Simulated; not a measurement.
# C4H12Zr: the cost of one run

The runs use an electronic-structure code, Gaussian basis; the settings change from run to run.

1 further run of the same task is left out (for a known fault of the program).

### Step 1. The molecule

The structure was relaxed beforehand with PBE0-D4 in a triple-zeta def2 set. Zr takes a core potential in def2 sets; no spin-orbit term is included.

SMILES `[CH3][Zr]([CH3])([CH3])[CH3]`, 17 atoms, charge 0, spin multiplicity 1.

Atoms are counted from 1 here; the program's logs count them from 0.

Bond lengths: C1–Zr2 2.217 Å, C1–H6 1.097 Å, C1–H7 1.097 Å, C1–H8 1.097 Å, Zr2–C3 2.216 Å, Zr2–C4 2.217 Å, Zr2–C5 2.217 Å, C3–H9 1.097 Å, C3–H10 1.097 Å, C3–H11 1.097 Å, C4–H12 1.097 Å, C4–H13 1.097 Å, C4–H14 1.097 Å, C5–H15 1.097 Å, C5–H16 1.097 Å, C5–H17 1.097 Å. Angles: Zr2–C1–H6 111.3°, Zr2–C1–H7 111.3°, Zr2–C1–H8 111.3°, H6–C1–H7 107.6°, H6–C1–H8 107.6°, H7–C1–H8 107.6°, C1–Zr2–C3 109.5°, C1–Zr2–C4 109.5°, C1–Zr2–C5 109.5°, C3–Zr2–C4 109.5°, C3–Zr2–C5 109.5°, C4–Zr2–C5 109.5°, Zr2–C3–H9 111.3°, Zr2–C3–H10 111.3°, Zr2–C3–H11 111.3°, H9–C3–H10 107.6°, H9–C3–H11 107.6°, H10–C3–H11 107.6° and more.

### Step 2. SVWN5/def2-mTZVPP

Options: multiplicity 3, restricted open-shell orbitals, a grid of angular degree 11.

The input, in.yaml:

```yaml
crystal:
  periodic: [false, false, false]
  atoms:
    - {symbol: C, position_ang: [-0.748323, 0.935769, -1.864786]}
    - {symbol: Zr, position_ang: [0.000070, 0.000017, -0.000064]}
    - {symbol: C, position_ang: [2.205454, 0.200874, 0.093565]}
    - {symbol: C, position_ang: [-0.548340, -2.147532, 0.020378]}
    - {symbol: C, position_ang: [-0.908740, 1.010897, 1.750769]}
    - {symbol: H, position_ang: [-1.456575, 1.745299, -1.647789]}
    - {symbol: H, position_ang: [0.072787, 1.363042, -2.454064]}
    - {symbol: H, position_ang: [-1.265355, 0.204293, -2.498549]}
    - {symbol: H, position_ang: [2.692972, -0.780600, 0.149552]}
    - {symbol: H, position_ang: [2.516398, 0.775974, 0.974867]}
    - {symbol: H, position_ang: [2.597190, 0.715370, -0.792963]}
    - {symbol: H, position_ang: [-1.174584, -2.391157, 0.887798]}
    - {symbol: H, position_ang: [0.342887, -2.785980, 0.065445]}
    - {symbol: H, position_ang: [-1.109032, -2.424432, -0.881230]}
    - {symbol: H, position_ang: [-1.579699, 1.821267, 1.439271]}
    - {symbol: H, position_ang: [-1.495921, 0.308918, 2.356087]}
    - {symbol: H, position_ang: [-0.141189, 1.448000, 2.401724]}
basis:
  gaussian: {orbitals: def2-mTZVPP, final_grid: {core_spheres: 5, valence_spheres: 4, degree: 11}}
magnetization: {spin_polarized: false, initial_magnetization: 2}
hamiltonian: {xc: {name: SVWN5}}
```

The run is started by

```console
> dft run in.yaml --threads 2 --pin off --events-out ev --progress --plain --max-ram 22528MiB --backend cpu
```

What time and memory should one allow on 2 threads of AMD EPYC 7R13, shared host?

About 38 s, with a peak of 0.57 GiB.
